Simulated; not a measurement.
# KLu: a trial structure relaxed, part 2 of 2

Where does this trial cell of KLu go when cell and atoms are let free?

DFT PBE, scalar-relativistic, plane waves, PAW. Earlier steps stand in the parts before.

**4. Relaxation on the finer mesh**

The end of the coarse run is made exact in the group found at a tolerance of 0.06 Å and reduced to its primitive cell.

Input file input.yaml:

```yaml
crystal:
  lattice:
    - [0.0, 3.5518683009, 3.5518683009]
    - [3.5518683009, 0.0, 3.5518683009]
    - [3.5518683009, 3.5518683009, 0.0]
  atoms:
    - { symbol: K, position: [0.5, 0.5, 0.5] }
    - { symbol: Lu, position: [0.0, 0.0, 0.0] }
basis:
  ecutwfc: 420
kpoints:
  mp_grid: { grid: [14, 14, 14] }
hamiltonian:
  xc: pbe
scf:
  occupations: { method: gaussian, width: 0.1 }
output:
  forces: true
  stress: true
  eigenvalues: true
  write_density: true
  write_potential: true
  elf: true
  volumetric_format: npy
relax:
  adjacent_minimum: "off"
  f_tol: 0.01
  max_steps: 80
  cell: { stress_tol: 0.05 }
```

Command:

```bash
dft run input.yaml --threads 1 --pin off --max-ram 2048MiB --backend cpu --events-out ev --progress --plain --runs-dir out
```

Output:

```text
Warning: RAYON_NUM_THREADS=1 ignored (pool sized by the plan → 1); use --threads N
Engine: dft, aarch64-unknown-linux-gnu
Pseudopotentials: kind: paw
Pseudopotential: K, paw, valence charge 9, recommended cutoff 420 eV (normal), K.paw
Pseudopotential: Lu, paw, valence charge 25, recommended cutoff 420 eV (normal), Lu.paw
Functional definition: PBE
  parameter kappa = 0.804
  parameter beta = 0.06672455060314922
  exchange = pbe_x(kappa = kappa, mu = beta*pi^2/3)
  correlation = pbe_c(beta = beta)
Crystal: 2 atoms, lattice volume = 89.619 Å³
Basis set: ecut = 420 eV, 1807 PW (Γ), exchange–correlation on 72×72×72 points (8 copies of the dense FFT grid, shifted against one another)
Bands: 21, of which v1, the nominal top of the filled ones, is band 17 counted from 1 (16 counted from 0)
Symmetry: 48 space group operations
Space group: Fm-3m (ITA 225), of the structure as read, at distance tolerance 4.5e-5 Å
k-points: 104 of 2744
Non-local potential: K, projectors of the file, l = 0: 3, l = 1: 2, l = 2: 2
Non-local potential: Lu, projectors of the file, l = 0: 3, l = 1: 2, l = 2: 2, l = 3: 3
PAW form: soft (Blöchl's): semilocal exchange-correlation on the pseudo side does not see the compensation charge
PAW one-centre angular grid: K, 110 points (default); XC on 64 Gauss nodes
PAW one-centre angular grid: Lu, 590 points (default); XC on 64 Gauss nodes
Initial density: superposition of atomic densities (neutral atoms: chi_scale 0, normalization atom), corrected by the library's trained network
Initial wavefunctions: pseudopotential atomic-orbital guess
Functional: x = pbe(κ = 0.804, μ = 0.2195149727645171), c = pbe(β = 0.06672455060314922)
SCF iter   1: F=—  HF=-16267.668556 eV  |F-HF|=—  |Δ(HF+E_count)|=         —  Δρ=2.40e-3  dr2=3.67e-3  ethr=1.77e-3  ⟨swp⟩=6.6  Hψ=11066  notcnv=0
preconditioner: auto → Kerker (q_TF=auto, 2.321 Å⁻¹)  [metal: Δε(μ)=0.011 eV  Ē_g=8.950 eV  σ=0.100 eV  W_gap=0.06  n_scr=14 (ndim 8)  ℏωp=19.2 eV  f_vac=0.000  D(μ)=2.46/eV (n_scr^D=14)]
SCF iter   2: F=—  HF=-16267.667991 eV  |F-HF|=—  |Δ(HF+E_count)|=   5.65e-4  Δρ=1.31e-3  dr2=9.44e-4  ethr=1.08e-5  ⟨swp⟩=3.3  Hψ=6803  notcnv=0
SCF iter   3: F=—  HF=-16267.665436 eV  |F-HF|=—  |Δ(HF+E_count)|=   2.56e-3  Δρ=9.48e-4  dr2=6.93e-4  ethr=2.78e-6  ⟨swp⟩=3.0  Hψ=4880  notcnv=0
SCF iter   4: F=—  HF=-16267.665577 eV  |F-HF|=—  |Δ(HF+E_count)|=   1.41e-4  Δρ=3.44e-4  dr2=1.12e-4  ethr=2.04e-6  ⟨swp⟩=2.0  Hψ=3954  notcnv=0
SCF iter   5: F=—  HF=-16267.665523 eV  |F-HF|=—  |Δ(HF+E_count)|=   5.48e-5  Δρ=1.42e-4  dr2=2.95e-5  ethr=3.29e-7  ⟨swp⟩=2.4  Hψ=3936  notcnv=0
SCF iter   6: F=—  HF=-16267.665445 eV  |F-HF|=—  |Δ(HF+E_count)|=   7.76e-5  Δρ=8.56e-5  dr2=5.06e-6  ethr=8.69e-8  ⟨swp⟩=3.2  Hψ=5164  notcnv=0
SCF iter   7: F=—  HF=-16267.665446 eV  |F-HF|=—  |Δ(HF+E_count)|=   9.51e-7  Δρ=1.25e-5  dr2=2.57e-7  ethr=1.49e-8  ⟨swp⟩=2.6  Hψ=5240  notcnv=0
SCF iter   8: F=—  HF=-16267.665445 eV  |F-HF|=—  |Δ(HF+E_count)|=   7.13e-7  Δρ=5.68e-6  dr2=5.68e-8  ethr=2.94e-10  ⟨swp⟩=13.4  Hψ=25321  notcnv=0
SCF iter   9: F=—  HF=-16267.665445 eV  |F-HF|=—  |Δ(HF+E_count)|=   2.52e-7  Δρ=1.49e-6  dr2=3.41e-9  ethr=1.67e-10  ⟨swp⟩=11.0  Hψ=19784  notcnv=0
SCF iter  10: F=-16267.665445 eV  HF=-16267.665445 eV  |F-HF|=5.93e-10  |Δ(HF+E_count)|=   1.93e-8  Δρ=2.61e-7  dr2=6.94e-11  ethr=1.00e-11  ⟨swp⟩=10.1  Hψ=16756  notcnv=0
SCF 1 converged in 10 iterations: F = -16267.665445 eV  dr2 = 6.94e-11
relax step   1: F+E_penalty+E_count = -16267.66544491 eV  Δ(F+E_penalty+E_count) = +0.000e0 eV  max|allowed force component| = 1.522e-29 eV/Å  Δτ_max = 0.0000 Å  P = +0.089 GPa  Ω = 89.619 Å³  (10 SCF iters, dr2 threshold 1.00e-7 eV, accepted)
Crystal: 2 atoms, lattice volume = 89.882 Å³
Initial density: handed on by an earlier stage of this run
Initial wavefunctions: those handed on with the density
iter 1 solved again at ethr=4.59e-8 eV; its pass at ethr=3.10e-3 eV (dr2=1.56e-5 eV) is discarded
SCF iter   1: F=—  HF=-16267.665541 eV  |F-HF|=—  |Δ(HF+E_count)|=         —  Δρ=4.64e-5  dr2=3.65e-6  ethr=4.59e-8  ⟨swp⟩=3.1  Hψ=14726  notcnv=0
preconditioner: auto → Kerker (q_TF=auto, 2.320 Å⁻¹)  [metal: Δε(μ)=0.003 eV  Ē_g=8.895 eV  σ=0.100 eV  W_gap=0.02  n_scr=14 (ndim 8)  ℏωp=19.2 eV  f_vac=0.000  D(μ)=2.44/eV (n_scr^D=14)]
SCF iter   2: F=—  HF=-16267.665542 eV  |F-HF|=—  |Δ(HF+E_count)|=   8.72e-7  Δρ=3.35e-5  dr2=2.07e-6  ethr=1.07e-8  ⟨swp⟩=2.0  Hψ=3068  notcnv=0
SCF iter   3: F=—  HF=-16267.665543 eV  |F-HF|=—  |Δ(HF+E_count)|=   6.54e-7  Δρ=2.25e-5  dr2=6.31e-7  ethr=6.09e-9  ⟨swp⟩=2.3  Hψ=3662  notcnv=0
SCF iter   4: F=—  HF=-16267.665542 eV  |F-HF|=—  |Δ(HF+E_count)|=   6.18e-7  Δρ=6.96e-6  dr2=4.87e-8  ethr=1.86e-9  ⟨swp⟩=2.2  Hψ=4070  notcnv=0
SCF iter   5: F=-16267.665542 eV  HF=-16267.665542 eV  |F-HF|=9.10e-9  |Δ(HF+E_count)|=   3.04e-9  Δρ=2.52e-6  dr2=1.34e-8  ethr=5.83e-11  ⟨swp⟩=9.7  Hψ=17499  notcnv=0
SCF 2 converged in 5 iterations: F = -16267.665542 eV  dr2 = 1.34e-8
relax step   2: F+E_penalty+E_count = -16267.66554195 eV  Δ(F+E_penalty+E_count) = -9.705e-5 eV  max|allowed force component| = 9.926e-30 eV/Å  Δτ_max = 0.0000 Å  P = +0.065 GPa  Ω = 89.882 Å³  energy of the carried Pulay correction = -2.870e-5 eV  (5 SCF iters, dr2 threshold 1.98e-8 eV, accepted)
Crystal: 2 atoms, lattice volume = 90.579 Å³
iter 1 solved again at ethr=1.10e-7 eV; its pass at ethr=3.10e-3 eV (dr2=3.73e-5 eV) is discarded
SCF iter   1: F=—  HF=-16267.665605 eV  |F-HF|=—  |Δ(HF+E_count)|=         —  Δρ=1.24e-4  dr2=2.69e-5  ethr=1.10e-7  ⟨swp⟩=4.1  Hψ=16266  notcnv=0
preconditioner: auto → Kerker (q_TF=auto, 2.317 Å⁻¹)  [metal: Δε(μ)=0.006 eV  Ē_g=8.900 eV  σ=0.100 eV  W_gap=0.03  n_scr=14 (ndim 8)  ℏωp=19.1 eV  f_vac=0.000  D(μ)=2.48/eV (n_scr^D=14)]
SCF iter   2: F=—  HF=-16267.665605 eV  |F-HF|=—  |Δ(HF+E_count)|=   5.25e-7  Δρ=8.92e-5  dr2=1.51e-5  ethr=7.91e-8  ⟨swp⟩=2.0  Hψ=2923  notcnv=0
SCF iter   3: F=—  HF=-16267.665611 eV  |F-HF|=—  |Δ(HF+E_count)|=   5.38e-6  Δρ=6.45e-5  dr2=5.14e-6  ethr=4.43e-8  ⟨swp⟩=2.8  Hψ=4507  notcnv=0
SCF iter   4: F=—  HF=-16267.665607 eV  |F-HF|=—  |Δ(HF+E_count)|=   3.97e-6  Δρ=1.98e-5  dr2=3.98e-7  ethr=1.51e-8  ⟨swp⟩=3.0  Hψ=4732  notcnv=0
SCF iter   5: F=—  HF=-16267.665607 eV  |F-HF|=—  |Δ(HF+E_count)|=   2.72e-8  Δρ=8.18e-6  dr2=1.25e-7  ethr=1.17e-9  ⟨swp⟩=2.0  Hψ=3724  notcnv=0
SCF iter   6: F=—  HF=-16267.665607 eV  |F-HF|=—  |Δ(HF+E_count)|=   3.46e-8  Δρ=2.27e-6  dr2=1.10e-8  ethr=3.66e-10  ⟨swp⟩=2.0  Hψ=3386  notcnv=0
SCF iter   7: F=-16267.665607 eV  HF=-16267.665607 eV  |F-HF|=6.42e-10  |Δ(HF+E_count)|=   1.30e-9  Δρ=1.44e-6  dr2=1.98e-9  ethr=3.06e-11  ⟨swp⟩=9.5  Hψ=17270  notcnv=0
SCF 3 converged in 7 iterations: F = -16267.665607 eV  dr2 = 1.98e-9
relax step   3: F+E_penalty+E_count = -16267.66560690 eV  Δ(F+E_penalty+E_count) = -6.494e-5 eV  max|allowed force component| = 6.409e-30 eV/Å  Δτ_max = 0.0000 Å  P = +0.001 GPa  Ω = 90.579 Å³  energy of the carried Pulay correction = -1.045e-4 eV  (7 SCF iters, dr2 threshold 1.04e-8 eV, accepted)
Initial wavefunctions: pseudopotential atomic-orbital guess (no wavefunctions were taken with the density)
iter 1 solved again at ethr=2.97e-8 eV; its pass at ethr=3.10e-3 eV (dr2=1.01e-5 eV) is discarded
SCF iter   1: F=—  HF=-16267.665702 eV  |F-HF|=—  |Δ(HF+E_count)|=         —  Δρ=3.16e-5  dr2=3.26e-8  ethr=2.97e-8  ⟨swp⟩=6.3  Hψ=21808  notcnv=0
preconditioner: auto → Kerker (q_TF=auto, 2.317 Å⁻¹)  [metal: Δε(μ)=0.007 eV  Ē_g=8.897 eV  σ=0.100 eV  W_gap=0.04  n_scr=14 (ndim 8)  ℏωp=19.1 eV  f_vac=0.000  D(μ)=2.47/eV (n_scr^D=14)]
SCF iter   2: F=—  HF=-16267.665710 eV  |F-HF|=—  |Δ(HF+E_count)|=   8.09e-6  Δρ=1.67e-5  dr2=2.44e-8  ethr=9.59e-11  ⟨swp⟩=3.2  Hψ=5682  notcnv=0
SCF iter   3: F=—  HF=-16267.665712 eV  |F-HF|=—  |Δ(HF+E_count)|=   1.45e-6  Δρ=1.06e-5  dr2=5.08e-9  ethr=7.16e-11  ⟨swp⟩=2.3  Hψ=4348  notcnv=0
SCF iter   4: F=—  HF=-16267.665713 eV  |F-HF|=—  |Δ(HF+E_count)|=   1.02e-6  Δρ=2.77e-6  dr2=4.62e-10  ethr=1.49e-11  ⟨swp⟩=2.4  Hψ=4036  notcnv=0
SCF iter   5: F=—  HF=-16267.665713 eV  |F-HF|=—  |Δ(HF+E_count)|=   6.91e-8  Δρ=6.07e-7  dr2=4.92e-11  ethr=1.36e-12  ⟨swp⟩=2.4  Hψ=4005  notcnv=0
SCF iter   6: F=-16267.665713 eV  HF=-16267.665713 eV  |F-HF|=2.73e-11  |Δ(HF+E_count)|=   3.00e-9  Δρ=8.02e-8  dr2=6.02e-12  ethr=1.00e-12  ⟨swp⟩=8.2  Hψ=14918  notcnv=0
SCF 4 converged in 6 iterations: F = -16267.665713 eV  dr2 = 6.02e-12
relax step   4: F+E_penalty+E_count = -16267.66571281 eV  Δ(F+E_penalty+E_count) = -1.059e-4 eV  max|allowed force component| = 1.262e-29 eV/Å  Δτ_max = 0.0000 Å  P = +0.002 GPa  Ω = 90.579 Å³  stress off target by 1.57e-3 GPa  SCF on the basis re-selected at this cell (its energy is not comparable with the rows above)  (6 SCF iters)
basis re-selected at this cell: Δ(F+E_penalty+E_count) = -1.059e-4 eV, ΔP = +0.001 GPa vs the last step (what re-selecting the basis moved, of the pressure what is left beyond the Pulay correction that the steps carried, after the strain that the cell walked since its last selection, with what the two solves' SCF thresholds leave and, on support functions, any second-order correction that the steps lacked; it is no measure of the basis error at this ecutwfc). This SCF's stress stands 1.57e-3 GPa from its target on what of the cell is left free (relax.cell.stress_tol is 5.00e-2 GPa) and its largest allowed force component is 1.26e-29 eV/Å (relax.f_tol is 1.00e-2 eV/Å): within both
SCF converged after 6 iterations
Free energy (F): -16267.665713 eV
Harris-Foulkes:  -16267.665713 eV  (|F-HF|=2.73e-11)
Internal energy: -16267.653342 eV  (E = F + TS)
E sigma→0 (E₀):  -16267.659527 eV
Entropy (-TS):   -0.012371 eV (-6.185 meV/atom)
Fermi energy:    6.018721 eV
--- Per-component energies (eV) ---
  E_band       = -338.376969
  E_kinetic    = 663.328187
  E_local      = -9007.447216  (includes V_loc(G=0)·N_el)
  E_nonlocal   = 592.691555
  E_hartree    = 3753.107340
  E_xc         = -348.339270
  E_vxc        = -416.520271  (∫ρ·V_xc dr)
  E_paw        = -8156.679303  (= ΣΔE_a)
  E_vpaw       = 323.356116  (= ΣTr[D̂ρ^β])
  E_aug_tail   = 0.000032  (compensation charges beyond the density's cutoff)
  E_ewald      = -3764.314667
  E_smearing   = -0.012371  (= −TS)
  E_closure    = -0.000000  (closes the sum)
  Σ components = -16267.665713   (vs F -16267.665713, Δ=0.00e0)
--- Forces (eV/Å), atoms counted from 1 ---
  atom   1  K      0.00000000     0.00000000    -0.00000000
  atom   2  Lu     0.00000000     0.00000000    -0.00000000
  max |Σ_I F_I| component: 2.52e-29 eV/Å
--- Stress (GPa, compression-positive) ---
        0.001567       0.000000       0.000000
        0.000000       0.001567       0.000000
        0.000000       0.000000       0.001567
  P = ⅓ Tr σ = 0.0016 GPa (0.016 kbar)
--- Band table (eV; the first three rows and the last of 104) ---
  k-point 0: bands = ["-52.2829", "-25.0856", "-22.8844", "-22.8844", "-22.8844", "-8.6166", "-8.6166", "-8.6166", "-0.9670", "-0.9670", "-0.9670", "-0.9544", "-0.9544", "-0.9544", "-0.9445", "2.0317", "6.4341", "6.4341", "6.4341", "6.7316", "6.7316"]
  k-point 1: bands = ["-52.2829", "-25.0856", "-22.8845", "-22.8845", "-22.8845", "-8.6194", "-8.6173", "-8.6173", "-0.9671", "-0.9671", "-0.9671", "-0.9545", "-0.9545", "-0.9544", "-0.9444", "2.0890", "6.4001", "6.4644", "6.4644", "6.7499", "6.7499"]
  k-point 2: bands = ["-52.2829", "-25.0856", "-22.8847", "-22.8845", "-22.8845", "-8.6270", "-8.6191", "-8.6191", "-0.9674", "-0.9671", "-0.9671", "-0.9550", "-0.9550", "-0.9544", "-0.9441", "2.2588", "6.3062", "6.5474", "6.5474", "6.8094", "6.8094"]
  k-point 103: bands = ["-52.2828", "-25.0840", "-22.8881", "-22.8875", "-22.8853", "-8.6467", "-8.6414", "-8.6404", "-0.9674", "-0.9671", "-0.9669", "-0.9574", "-0.9571", "-0.9565", "-0.9414", "4.8103", "5.6809", "5.8012", "6.0695", "7.3561", "7.9611"]
--- Relaxed structure (3 steps of the walk, 3 accepted, 1 SCFs on fresh bases) ---
  F+E_penalty+E_count = -16267.66571281 eV   max|allowed force component| = 1.262e-29 eV/Å   (the final SCF, on the basis selected at the relaxed cell)
  cell:  # Å, volume = 90.5791 Å³
    - [3.1846075205597434e-33, 3.5645060411219154, 3.5645060411219154]
    - [3.5645060411219154, 1.5031302152102061e-33, 3.5645060411219154]
    - [3.5645060411219154, 3.5645060411219154, 1.2228847534009485e-33]
  atoms:
    - { symbol: K, position: [0.5, 0.5, 0.5] }
    - { symbol: Lu, position: [2.4711007679450805e-37, -4.05966554654284e-37, -4.412679943079036e-37] }
```

Wall time 60 s (1 thread of Arm Neoverse V1, shared host); peak memory 0.48 GiB.

The steps of the relaxation:

| step | E - E(step 1) (eV/cell) | largest force component (eV/Å) | pressure (GPa) | volume (Å³) |
| --- | --- | --- | --- | --- |
| 1 | 0.0000 | 0.0000 | 0.09 | 89.62 |
| 2 | -0.0001 | 0.0000 | 0.06 | 89.88 |
| 3 | -0.0002 | 0.0000 | 0.00 | 90.58 |
| 4 | -0.0003 | 0.0000 | 0.00 | 90.58 |

Step 1 is the start. Step 4 repeats the geometry before it on a plane-wave basis chosen anew for that cell, so its energy need not be comparable with the rows above.

Lengths and angles in the start's conventional setting:

|  | before | after | change |
| --- | --- | --- | --- |
| a (Å) | 7.104 | 7.129 | +0.4 % |
| b (Å) | 7.104 | 7.129 | +0.4 % |
| c (Å) | 7.104 | 7.129 | +0.4 % |
| volume (Å³/atom) | 44.81 | 45.29 | +1.1 % |
| shortest distance (Å) | 3.552 | 3.565 | +0.4 % |
| space group (0.01 Å) | Fm-3m | Fm-3m | same |

The run keeps the 48 symmetry operations of the start, so it could not have lowered the symmetry.

Axes a, b and c in the maps are those of this run's conventional cell (a, b, c = 7.129, 7.129, 7.129 Å).

Density in a lattice plane of the grid's cell (edges 7.13 and 7.13 Å, at 0.000 of the third edge), which holds K and Lu.

Values in e/Å³, 12 rows by 12 columns:
```
 6.82  1.50  0.13  0.05  0.09  0.96  2.52  0.96  0.09  0.05  0.13  1.50
 0.19  0.13  0.07  0.05  0.04  0.09  0.17  0.09  0.04  0.05  0.07  0.13
 0.05  0.05  0.05  0.04  0.05  0.05  0.05  0.05  0.05  0.04  0.05  0.05
 0.17  0.09  0.04  0.05  0.07  0.13  0.19  0.13  0.07  0.05  0.04  0.09
 2.52  0.96  0.09  0.05  0.13  1.50  6.82  1.50  0.13  0.05  0.09  0.96
 4.12  2.52  0.17  0.05  0.19  6.82 47.59  6.82  0.19  0.05  0.17  2.52
 2.52  0.96  0.09  0.05  0.13  1.50  6.82  1.50  0.13  0.05  0.09  0.96
 0.17  0.09  0.04  0.05  0.07  0.13  0.19  0.13  0.07  0.05  0.04  0.09
 0.05  0.05  0.05  0.04  0.05  0.05  0.05  0.05  0.05  0.04  0.05  0.05
 0.19  0.13  0.07  0.05  0.04  0.09  0.17  0.09  0.04  0.05  0.07  0.13
 6.82  1.50  0.13  0.05  0.09  0.96  2.52  0.96  0.09  0.05  0.13  1.50
47.59  6.82  0.19  0.05  0.17  2.52  4.12  2.52  0.17  0.05  0.19  6.82
```
Columns run along the first of these edges and rows up along the second, over one cell in 12 and 12 even steps from the bottom left corner. Atoms in the plane (fractional): K at (0.00, 0.50), K at (0.50, 0.00), Lu at (0.00, 0.00), Lu at (0.50, 0.50).

ELF in the same plane.

Values, 12 rows by 12 columns:
```
0.84 0.62 0.10 0.14 0.10 0.83 0.88 0.83 0.10 0.14 0.09 0.62
0.09 0.10 0.30 0.36 0.06 0.10 0.27 0.10 0.06 0.36 0.30 0.09
0.07 0.14 0.36 0.44 0.36 0.14 0.07 0.14 0.36 0.45 0.36 0.14
0.27 0.10 0.06 0.36 0.30 0.10 0.09 0.09 0.30 0.36 0.06 0.10
0.88 0.83 0.10 0.14 0.10 0.62 0.84 0.62 0.09 0.14 0.10 0.83
0.51 0.88 0.27 0.07 0.09 0.84 0.80 0.84 0.09 0.07 0.27 0.88
0.88 0.83 0.10 0.14 0.09 0.62 0.84 0.62 0.10 0.14 0.10 0.83
0.27 0.10 0.06 0.36 0.30 0.09 0.09 0.10 0.30 0.36 0.06 0.10
0.07 0.14 0.36 0.45 0.36 0.14 0.07 0.14 0.36 0.44 0.36 0.14
0.09 0.09 0.30 0.36 0.06 0.10 0.27 0.10 0.06 0.36 0.30 0.10
0.84 0.62 0.09 0.14 0.10 0.83 0.88 0.83 0.10 0.14 0.10 0.62
0.80 0.84 0.09 0.07 0.27 0.88 0.51 0.88 0.27 0.07 0.09 0.84
```
Columns run along the first of these edges and rows up along the second, over one cell in 12 and 12 even steps from the bottom left corner. Atoms in the plane (fractional): K at (0.00, 0.50), K at (0.50, 0.00), Lu at (0.00, 0.00), Lu at (0.50, 0.50).

Both are smooth fields of the valence electrons: close to the nuclei they are not physical.

The highest ELF values outside the cores: 0.59 between the atoms, 2.1 Å from Lu.

**5. Changing settings: accuracy low**

Input file input.yaml:

```yaml
crystal:
  lattice:
    - [0.0, 3.5645060411, 3.5645060411]
    - [3.5645060411, 0.0, 3.5645060411]
    - [3.5645060411, 3.5645060411, 0.0]
  atoms:
    - { symbol: K, position: [0.5, 0.5, 0.5] }
    - { symbol: Lu, position: [0.0, 0.0, 0.0] }
basis:
  ecutwfc: 420
kpoints:
  mp_grid: { grid: [14, 14, 14] }
hamiltonian:
  xc: pbe
scf:
  occupations: { method: gaussian, width: 0.1 }
output:
  forces: true
  eigenvalues: true
  stress: true
accuracy: low
```

Command:

```bash
dft run input.yaml --threads 1 --pin off --max-ram 2048MiB --backend cpu --events-out ev --progress --plain --runs-dir out
```

Output, shortened:

```text
Warning: RAYON_NUM_THREADS=1 ignored (pool sized by the plan → 1); use --threads N
[...]
[... 4 set-up lines as earlier in the session ...]
[...]
Crystal: 2 atoms, lattice volume = 90.579 Å³
Basis set: ecut = 420 eV, 1807 PW (Γ), exchange–correlation on 72×72×72 points (8 copies of the dense FFT grid, shifted against one another)
Bands: 21, of which v1, the nominal top of the filled ones, is band 17 counted from 1 (16 counted from 0)
[... 2 set-up lines as earlier in the session ...]
k-points: 104 of 2744
[...]
SCF iter   1: F=—  HF=-16267.668704 eV  |F-HF|=—  |Δ(HF+E_count)|=         —  Δρ=2.41e-3  dr2=3.68e-3  ethr=1.77e-3  ⟨swp⟩=6.8  Hψ=11153  notcnv=0
[...]
SCF iter   9: F=-16267.665713 eV  HF=-16267.665713 eV  |F-HF|=1.38e-9  |Δ(HF+E_count)|=   2.28e-7  Δρ=1.36e-6  dr2=3.07e-9  ethr=1.45e-10  ⟨swp⟩=6.2  Hψ=10420  notcnv=0
[...]
SCF converged after 9 iterations
Free energy (F): -16267.665713 eV
[...]
E sigma→0 (E₀):  -16267.659527 eV
Entropy (-TS):   -0.012371 eV (-6.185 meV/atom)
Fermi energy:    6.018722 eV
[...]
--- Forces (eV/Å), atoms counted from 1 ---
  atom   1  K      0.00000000    -0.00000000    -0.00000000
  atom   2  Lu    -0.00000000     0.00000000    -0.00000000
[...]
--- Stress (GPa, compression-positive) ---
        0.001537       0.000000       0.000000
        0.000000       0.001537       0.000000
       -0.000000       0.000000       0.001537
  P = ⅓ Tr σ = 0.0015 GPa (0.015 kbar)
--- Band table (eV; the first three rows and the last of 104) ---
  k-point 0: bands = ["-52.2829", "-25.0855", "-22.8844", "-22.8844", "-22.8844", "-8.6165", "-8.6165", "-8.6165", "-0.9671", "-0.9671", "-0.9671", "-0.9544", "-0.9544", "-0.9544", "-0.9445", "2.0317", "6.4341", "6.4341", "6.4341", "6.7317", "6.7317"]
[...]
```

It took 14 s on 1 thread of Arm Neoverse V1, shared host; peak memory 0.45 GiB.

```csv
run,ending,energy change,pressure (GPa),gap (eV),force (eV/Å),cycles,time
step 4,converged,0,0.0,0.00,0.00,-,60 s
variant,converged,0.0 meV/atom,0.0,0.00,0.00,9,14 s
```

The changed keys (accuracy) make no visible difference here (energy 0.0 meV/atom).

**6. Summary of results**

This closing draws on all 2 parts. Changes of volume or cell count from the first structure of part 1.

| quantity | value |
| --- | --- |
| symmetry at the end (tolerance 0.05 Å) | space group Fm-3m (No. 225) |
| conventional cell | a = 7.129 Å, b = 7.129 Å, c = 7.129 Å, α = 90.00°, β = 90.00°, γ = 90.00° |
| volume | 45.29 Å³/atom |
| energy over the elements | +1.28 eV/atom |
| gap on the mesh | none (metal) |

**Reading.** The space group Fm-3m (No. 225) is kept, and the volume per atom grows by 39.0 % from the first guess. The formation energy is positive, so the separate elements lie lower. No finished test with a distortion of lower symmetry is shown, so the end may be a saddle point. Spin-orbit coupling is left out for Lu.
